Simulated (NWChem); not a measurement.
Species: C$_{3}$H$_{3}$Br; SMILES C=C=CBr

Computed with NWChem. Pople sets run with spherical d functions. All runs use the structure optimised with PBE-D3(BJ)/def2-SVP. Level: M06-2X/6-31G* with SMD (1 M gas to 1 M solution), gas-phase geometry.

| solvent | dielectric constant | solvation free energy (kcal/mol) | cavity-dispersion-structure term (kcal/mol) | dipole in solution (D) |
|---|---|---|---|---|
| water | 78.4 | -0.7 | 2.6 | 2.51 |
| 1-propanol | 20.5 | -3.8 | -0.6 | 2.48 |
| chlorobenzene | 5.70 | -4.9 | -2.2 | 2.39 |
| toluene | 2.37 | -4.1 | -2.3 | 2.21 |
| 1,4-dioxane | 2.21 | ___ | -0.7 | 2.19 |
| ethanol | 24.9 | -3.9 | -0.6 | 2.49 |
| diethyl ether | 4.24 | -4.4 | -1.9 | 2.34 |

Q: What belongs in the gaps?

A: 
- 1,4-dioxane, solvation free energy (kcal/mol): -2.4
